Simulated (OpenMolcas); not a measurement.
# C2H5BO (SMILES B1CCO1), step by step

We compute the energy (HF/ANO-R0), then the energy (CASSCF(2,2)/ANO-R1), then an energy scan (CASPT2(2,2)/ANO-R1), then the energy along one coordinate (SC-NEVPT2(2,2)/ANO-R1), then an energy scan (MC-PDFT[tPBE](2,2)/ANO-R1) of C2H5BO. 

The calculation is run with OpenMolcas 26.06.

## 1. Starting point

C2H5BO has 9 atoms, charge 0, and is taken as a singlet. As SMILES, `B1CCO1`. The shape is that of a PBE0-D4/def2-TZVP optimisation.

Bond lengths: B1–C2 1.580 Å, C2–C3 1.533 Å, B1–O4 1.364 Å, C3–O4 1.455 Å, B1–H5 1.195 Å, C2–H6 1.091 Å, C2–H7 1.091 Å, C3–H8 1.092 Å, C3–H9 1.092 Å. Some angles: B1–C2–C3 80.2°, C2–B1–O4 95.4°, C2–C3–O4 93.7°, B1–O4–C3 90.7°, B1–C2–H6 117.4°, B1–C2–H7 117.4°, C3–C2–H6 115.4°, C3–C2–H7 115.4°, C2–B1–H5 139.9°, O4–B1–H5 124.7°.

## 2. The energy at HF/ANO-R0 (sfX2C) (run 1)

Contents of input.xyz:

```xyz
9

B     -0.402600     0.301700    -1.082000
C      0.506000     0.617000     0.171000
C     -0.098600    -0.719600     0.617700
O     -0.884800    -0.878500    -0.596200
H     -0.697000     0.772800    -2.139500
H      0.236300     1.479000     0.782200
H      1.586200     0.614100     0.021000
H     -0.757600    -0.681300     1.487200
H      0.600600    -1.551500     0.721500
```

Contents of step1.input:

```
&GATEWAY
Coord = input.xyz
Basis = ANO-R0
Group = NoSym
&SEWARD
&SCF
PrOrbitals = 0
&LOCALISATION
Occupied
Freeze
Pipek-Mezey
&LOCALISATION
FileOrb = $Project.LocOrb
Virtual
Pipek-Mezey
```

On the command line:

```bash
$ export MOLCAS_MEM=1860
$ pymolcas step1.input > step1.log
```

The log of the run, shortened:

```text
--- Start Module: gateway ---
[...]
--- Stop Module: gateway /rc=_RC_ALL_IS_WELL_ ---
[...]
      Basis functions           25
[...]
       Convergence after  12 Iterations
[...]
::    Total SCF energy                               -177.6709309268
[...]
      Total spin, S                                     0.0000000000
[...]
      Total electronic charge=   30.000000
      Total            charge=   -0.000000
[...]
      Dipole Moment (debye):
      Origin of the operator (angstrom)=   -0.2270   -0.2020   -0.1981
                   X=  4.8205E-01               Y= -4.8408E-01               Z=  1.4051E+00           Total=  1.5624E+00
      Quadrupole Moment (debye*angstrom):
[...]
--- Start Module: localisation ---
[...]
--- Stop Module: localisation /rc=_RC_ALL_IS_WELL_ ---
--- Start Module: localisation ---
[...]
--- Stop Module: localisation /rc=_RC_ALL_IS_WELL_ ---
[...]
```

It took 2.9 s on 1 thread of Arm Neoverse V1, shared host; peak memory 0.38 GiB.

## 3. A single-point energy at CASSCF(2,2)/ANO-R1 (sfX2C, RICD fitting) (run 2)

input.xyz is that of step 2.

Contents of step2.input:

```
&GATEWAY
 COORD=input.xyz
 BASIS=ANO-R0
 GROUP=NoSym

&SEWARD

&RASSCF
 FILEORB=$CurrDir/step1.LocOrb
 ALTER=2
 1 6 15
 1 16 18
 SPIN=1
 NACTEL=2 0 0
 INACTIVE=14
 RAS2=2
 ORBLISTING=Nothing
>>> COPY $Project.RunFile RUNFIL1
>>> COPY $Project.RasOrb INPORB

&GATEWAY
 COORD=input.xyz
 BASIS=ANO-R1
 GROUP=NoSym
 RICD

&SEWARD
>>> COPY $Project.RunFile RUNFIL2

&EXPBAS

&RASSCF
 FILEORB=$Project.ExpOrb
 SPIN=1
 NACTEL=2 0 0
 INACTIVE=14
 RAS2=2
 ORBLISTING=Nothing
 ORBAPPEAR=Compact
```

On the command line:

```bash
$ export MOLCAS_MEM=1860
$ pymolcas step2.input > step2.log
```

The log of the run, shortened:

```text
--- Start Module: gateway ---
[...]
      Basis functions           25
[...]
      Number of active orbitals                  2
[...]
      Spin quantum number                      0.0
[...]
      Active orbitals                            2
[...]
      Number of CSFs                             3
[...]
      Number of root(s) required                 1
[...]
      Convergence after 12 iterations
[...]
      printout of CI-coefficients larger than  0.05 for root  1
      energy=    -177.681812
      conf/sym  11     Coeff  Weight
             1  20   0.99568 0.99137
             3  02  -0.09288 0.00863
      Natural orbitals and occupation numbers for root  1
      sym 1:   1.982748   0.017252
      ************************************************************************************************************************
      *                                                    Final results                                                     *
[...]
::    RASSCF root number  1 Total energy:   -177.68181235
[...]
      Basis functions           81
[...]
      Convergence after 14 iterations
[...]
::    RASSCF root number  1 Total energy:   -178.35748803
[...]
      Total electronic charge=   30.000000
      Total            charge=   -0.000000
[...]
```

It took 8.1 s on 1 thread of Arm Neoverse V1, shared host; peak memory 0.38 GiB.

## 4. The energy along one coordinate at CASPT2(2,2)/ANO-R1 (sfX2C, RICD fitting, ipea shift 0.25 Eh, pt2 variant SS) (run 3)

Contents of step3.inp:

```
* C2H5BO CASPT2
>>> COPY $CurrDir/step2.RasOrb $Project.RasOrb
>>> ForEach K in (1, 2, 3, 4, 5, 6, 7, 8, 9)
&GATEWAY
COORD
$CurrDir/point$K.xyz
BASIS
ANO-R1
GROUP
NoSym
RICD
&SEWARD
&RASSCF
FILEORB
$Project.RasOrb
SPIN
1
NACTEL
2 0 0
INACTIVE
14
RAS2
2
ORBLISTING
Nothing
ORBAPPEAR
Compact
&CASPT2
IMAGINARY
0.2
FROZEN
4
>>> EndDo
```

On the command line:

```bash
$ export MOLCAS_MEM=1860
$ pymolcas step3.inp > step3.log
```

The log of the run:

```text
--- Start Module: gateway ---

                                              &GATEWAY

                       available to each process: 1.9 GB of memory, 1 thread

++    Symmetry information:
      ---------------------

                    Character Table for C1

                             E
                    a        1  x, y, xy, Rz, z, xz, Ry, yz, Rx, I
--

++    Basis set information:
      ----------------------

      Basis set label: B.ANO-R...3S2P1D.

      Electronic valence basis set:
      ------------------
      Associated Effective Charge   5.000000 au
      Associated Actual Charge      5.000000 au
      Nuclear Model: Finite nucleus - Gaussian distribution
        Gaussian exponent, Xi/bohr**(-2):  7.11787E+08

      Shell  nPrim  nBasis  Cartesian Spherical Contaminant
         s      12       3        X
         p       7       2        X
         d       3       1                 X

      Basis set label: C.ANO-R...3S2P1D.

      Electronic valence basis set:
      ------------------
      Associated Effective Charge   6.000000 au
      Associated Actual Charge      6.000000 au
      Nuclear Model: Finite nucleus - Gaussian distribution
        Gaussian exponent, Xi/bohr**(-2):  6.80775E+08

      Shell  nPrim  nBasis  Cartesian Spherical Contaminant
         s      12       3        X
         p       7       2        X
         d       3       1                 X

      Basis set label: O.ANO-R...3S2P1D.

      Electronic valence basis set:
      ------------------
      Associated Effective Charge   8.000000 au
      Associated Actual Charge      8.000000 au
      Nuclear Model: Finite nucleus - Gaussian distribution
        Gaussian exponent, Xi/bohr**(-2):  5.86314E+08

      Shell  nPrim  nBasis  Cartesian Spherical Contaminant
         s      13       3        X
         p       8       2        X
         d       4       1                 X

      Basis set label: H.ANO-R...2S1P.

      Electronic valence basis set:
      ------------------
      Associated Effective Charge   1.000000 au
      Associated Actual Charge      1.000000 au
      Nuclear Model: Finite nucleus - Gaussian distribution
        Gaussian exponent, Xi/bohr**(-2):  2.12482E+09

      Shell  nPrim  nBasis  Cartesian Spherical Contaminant
         s       7       2        X
         p       4       1        X
--

++    Molecular structure info:
      -------------------------

                    ************************************************
                    **** Cartesian Coordinates / bohr, angstrom ****
                    ************************************************

     Center  Label                x              y              z                     x              y              z
        1      B1              -0.811543       0.732301      -1.929698             -0.429450       0.387517      -1.021152
        2      C2               0.905462       1.328132       0.438129              0.479150       0.702817       0.231848
        3      C3              -0.237066      -1.197676       1.282270             -0.125450      -0.633783       0.678548
[... 5 lines of this table left out ...]
        9      H9               1.084230      -2.769739       1.478423              0.573750      -1.465683       0.782348

                    ***************************************
                    *    InterNuclear Distances / bohr    *
                    ***************************************

               1 B1            2 C2            3 C3            4 O4            5 H5            6 H6
    1 B1       0.000000
    2 C2       2.984916        0.000000
    3 C3       3.790986        2.897870        0.000000
    4 O4       2.578206        4.122653        2.749479        0.000000
[... 4 lines of this table left out ...]
    9 H9       5.241520        4.231633        2.062931        3.961975        7.384806        5.601064

               7 H7            8 H8            9 H9
    7 H7       0.000000
    8 H8       5.769456        0.000000
    9 H9       4.687104        3.374234        0.000000

                    *******************************************
                    *    InterNuclear Distances / angstrom    *
                    *******************************************

               1 B1            2 C2            3 C3            4 O4            5 H5            6 H6
    1 B1       0.000000
    2 C2       1.579550        0.000000
    3 C3       2.006103        1.533487        0.000000
    4 O4       1.364328        2.181614        1.454961        0.000000
[... 4 lines of this table left out ...]
    9 H9       2.773693        2.239284        1.091656        2.096587        3.907871        2.963955

               7 H7            8 H8            9 H9
    7 H7       0.000000
    8 H8       3.053064        0.000000
    9 H9       2.480309        1.785568        0.000000

[... 168 lines left out ...]
      Convergence after 10 iterations
[... 12 lines left out ...]
      conf/sym  11     Coeff  Weight
[... 14 lines left out ...]
      RASSCF energy for state  1                   -178.34643216
[... 42 lines left out ...]
      Dipole Moment (debye):
[... 105 lines left out ...]
      Imaginary shift                            0.20
[... 51 lines left out ...]
      Total energy:            -178.8885177905
[... 309 lines left out ...]
                                         RASSCF iterations: Energy and convergence statistics
[... 21 lines left out ...]
      energy=    -178.357495
[... 11 lines left out ...]
++    Final optimization conditions:
[... 17 lines left out ...]
      Von Neumann Entropy (Root   1) =  0.06989
[... 92 lines left out ...]
 ###    WARNING: User changed nr of frozen orbitals.                         ###
[... 89 lines left out ...]
      Reference energy:        -178.3574948945
[... 244 lines left out ...]
      Nuclear repulsion energy =  111.28310187
[... 89 lines left out ...]
      printout of CI-coefficients larger than  0.05 for root  1
[... 9 lines left out ...]
      *                                                    Final results                                                     *
[... 19 lines left out ...]
::    RASSCF root number  1 Total energy:   -178.35309729
[... 81 lines left out ...]
      Spin density orbitals for root   1 are written to the SPDORB.1 file
[... 98 lines left out ...]
  FINAL CASPT2 RESULT:
[... 25 lines left out ...]
::    CASPT2 Root  1     Total energy:   -178.89351460
[... 307 lines left out ...]
      Note: transformation to natural orbitals
[... 8 lines left out ...]
      Natural orbitals and occupation numbers for root  1
[... 20 lines left out ...]
      Final state energy(ies):
[... 83 lines left out ...]
      Natural orbitals for root   1 are written to the RASORB.1 file
[... 72 lines left out ...]
 Compute H0 matrices for state    1
[... 34 lines left out ...]
      Reference weight:           0.85194
[... 317 lines left out ...]
      Convergence after 10 iterations
[... 12 lines left out ...]
      conf/sym  11     Coeff  Weight
[... 14 lines left out ...]
      RASSCF energy for state  1                   -178.29895127
[... 42 lines left out ...]
      Dipole Moment (debye):
[... 105 lines left out ...]
      Imaginary shift                            0.20
[... 50 lines left out ...]
      Total energy:            -178.8361083949
[... 306 lines left out ...]
                                         RASSCF iterations: Energy and convergence statistics
[... 21 lines left out ...]
      energy=    -178.260197
[... 11 lines left out ...]
++    Final optimization conditions:
[... 17 lines left out ...]
      Von Neumann Entropy (Root   1) =  0.37355
[... 92 lines left out ...]
 ###    WARNING: User changed nr of frozen orbitals.                         ###
[... 87 lines left out ...]
      Reference energy:        -178.2601972299
[... 241 lines left out ...]
      Nuclear repulsion energy =  108.94112681
[... 89 lines left out ...]
      printout of CI-coefficients larger than  0.05 for root  1
[... 9 lines left out ...]
      *                                                    Final results                                                     *
[... 19 lines left out ...]
::    RASSCF root number  1 Total energy:   -178.22726881
[... 81 lines left out ...]
      Spin density orbitals for root   1 are written to the SPDORB.1 file
[... 97 lines left out ...]
  FINAL CASPT2 RESULT:
[... 25 lines left out ...]
::    CASPT2 Root  1     Total energy:   -178.75994692
[... 304 lines left out ...]
      Note: transformation to natural orbitals
[... 8 lines left out ...]
      Natural orbitals and occupation numbers for root  1
[... 20 lines left out ...]
      Final state energy(ies):
[... 83 lines left out ...]
      Natural orbitals for root   1 are written to the RASORB.1 file
[... 72 lines left out ...]
 Compute H0 matrices for state    1
[... 32 lines left out ...]
      Reference weight:           0.85181
[... 314 lines left out ...]
      Convergence after 11 iterations
[... 12 lines left out ...]
      conf/sym  11     Coeff  Weight
[... 14 lines left out ...]
      RASSCF energy for state  1                   -178.19422716
[... 42 lines left out ...]
      Dipole Moment (debye):
[... 11 lines left out ...]
      LoProp population analysis for root number:  1
      -----------------------------------------------

++    LoProp analysis:
      ----------------

++    Static properties:
      ------------------

      LoProp Charges per center

                   B1       C2       C3       O4       H5       H6       H7       H8       H9
      Nuclear      5.0000   6.0000   6.0000   8.0000   1.0000   1.0000   1.0000   1.0000   1.0000
      Electronic  -4.8859  -6.3490  -6.2626  -8.3445  -0.8896  -1.0160  -0.7534  -0.7446  -0.7544

      Total        0.1141  -0.3490  -0.2626  -0.3445   0.1104  -0.0160   0.2466   0.2554   0.2456
--

      Natural Bond Order analysis for root number:  1

++    Natural Bond Order analysis
      ---------------------------
      Based on LoProp computed density
      -------------------------------------------------------------------------------------
      Atom A       Atom B       Bond Order | Atom A       Atom B       Bond Order
        B1           H5             0.810  |   C3           H8             0.791
        C3           H9             0.780  |
      -------------------------------------------------------------------------------------
      NBO located      4.763 electrons involved in    3 bonds.
      NBO located      0.986 non-bonded electrons on atom B1
      NBO located      0.998 non-bonded electrons on atom C2
      NBO located      0.985 non-bonded electrons on atom C3
      NBO located      0.999 non-bonded electrons on atom O4
      The remaining    9.019 electrons are to be considered as diffuse
--

--

      Average orbitals are written to the RASORB file
      Natural orbitals for root   1 are written to the RASORB.1 file
      Spin density orbitals for root   1 are written to the SPDORB.1 file

--- Stop Module: rasscf /rc=_RC_ALL_IS_WELL_ ---
--- Module rasscf spent 2 seconds ---

--- Start Module: caspt2 ---

                                              &CASPT2

                       available to each process: 1.9 GB of memory, 1 thread

 ###############################################################################
 ###    WARNING: User changed nr of frozen orbitals.                         ###
 ###############################################################################

++    Wave function specifications:
      -----------------------------

      Number of closed shell electrons          20
      Number of electrons in active shells       2
      Max number of holes in RAS1 space          0
      Max number of electrons in RAS3 space      0
      Number of inactive orbitals               10
      Number of active orbitals                  2
      Number of secondary orbitals              65
      Spin quantum number                      0.0
      State symmetry                             1
      Number of CSFs                             3
      Number of CASSCF root(s) available         1
      CASPT2 state passed to geometry opt.       1
      A file JOBMIX will be created
      This is a CASSCF or RASSCF reference function
--

++    Orbital specifications:
      -----------------------

      Symmetry species                           1
                                                 a
      Frozen orbitals                            4
      Inactive orbitals                         10
      Active orbitals                            2
      Secondary orbitals                        65
      Deleted orbitals                           0
      Number of basis functions                 81
--

++    CASPT2 specifications:
      ----------------------

      Type of calculation                        SS-CASPT2
      Fock operator                              state-specific
      IPEA shift                                 0.25
      Real shift                                 0.00
      Imaginary shift                            0.20
      The input orbitals will be transformed to quasi-canonical
--

--------------------------------------------------------------------------------
 Estimated memory requirements:
  POLY3 :                   250070
  RHS:                      509666
  SIGMA :                   485950
  PRPCTL:                        0
 Available workspace:    232485612

++ CASPT2 computation for group   1

********************************************************************************
 Multi-State initialization phase begins for group   1
--------------------------------------------------------------------------------
********************************************************************************
 Compute H0 matrices for state    1
--------------------------------------------------------------------------------
--------------------------------------------------------------------------------
 H0 matrices have been computed.

********************************************************************************
  CASPT2 EQUATION SOLUTION
--------------------------------------------------------------------------------

  Total nr of CASPT2 parameters:
   Before reduction:      323600
   After  reduction:      314025

 Variance of |WF0>:       1.8998576738

 The contributions to the second order correlation energy in atomic units.
-----------------------------------------------------------------------------------------------------------------------------
  IT.      VJTU        VJTI        ATVX        AIVX        VJAI        BVAT        BJAT        BJAI        TOTAL       RNORM
-----------------------------------------------------------------------------------------------------------------------------
   1     0.000000   -0.000066    0.000000   -0.006449   -0.013080   -0.000234   -0.037389   -0.468278   -0.525495    0.001426
   2     0.000000   -0.000067    0.000000   -0.006503   -0.013091   -0.000234   -0.037420   -0.468297   -0.525612    0.000174
   3     0.000000   -0.000067    0.000000   -0.006505   -0.013090   -0.000234   -0.037419   -0.468295   -0.525609    0.000021
   4     0.000000   -0.000067    0.000000   -0.006504   -0.013089   -0.000234   -0.037418   -0.468294   -0.525607    0.000002
-----------------------------------------------------------------------------------------------------------------------------

  FINAL CASPT2 RESULT:

      Reference energy:        -178.1942271575
      E2 (Non-variational):      -0.5256074572
      Shift correction:          -0.0026750060
      E2 (Variational):          -0.5282824632
      Total energy:            -178.7225096207
      Residual norm:              0.0000002987
      Reference weight:           0.85273

      Contributions to the CASPT2 correlation energy
      Active & Virtual Only:         -0.0002341266
      One Inactive Excited:          -0.0439227506
      Two Inactive Excited:          -0.4814505800

++ Denominators, etc.
--------------------------------------------------------------------------------------------------------------
 Report on small energy denominators, large coefficients, and large energy contributions.
CASE  SYMM ACTIVE-MIX  NON-ACTIVE INDICES          DENOMINATOR     RHS VALUE       COEFFICIENT     CONTRIBUTION
--

   (Skipping property calculation,
    use PROP keyword to activate)
--

  Total CASPT2 energies:
::    CASPT2 Root  1     Total energy:   -178.72250962

  A NEW JOBIPH FILE NAMED 'JOBMIX' IS PREPARED.
********************************************************************************
--- Stop Module: caspt2 /rc=_RC_ALL_IS_WELL_ ---

>>> END FOREACH

.##################.
.# Happy landing! #.
.##################.

    Timing: Wall=49.96 User=44.06 System=5.80
```

Wall time 50 s (1 thread of Arm Neoverse V1, shared host); peak memory 0.088 GiB.

The scan, from its lowest point:

```tsv
H6–C2 (Å)	energy (kJ/mol)
0.982	26.9
1.091	0.0
1.200	13.8
1.363	70.1
1.581	164.5
1.854	272.1
2.181	364.5
2.617	430.7
3.272	462.8
```

[end of part 1 of 3]
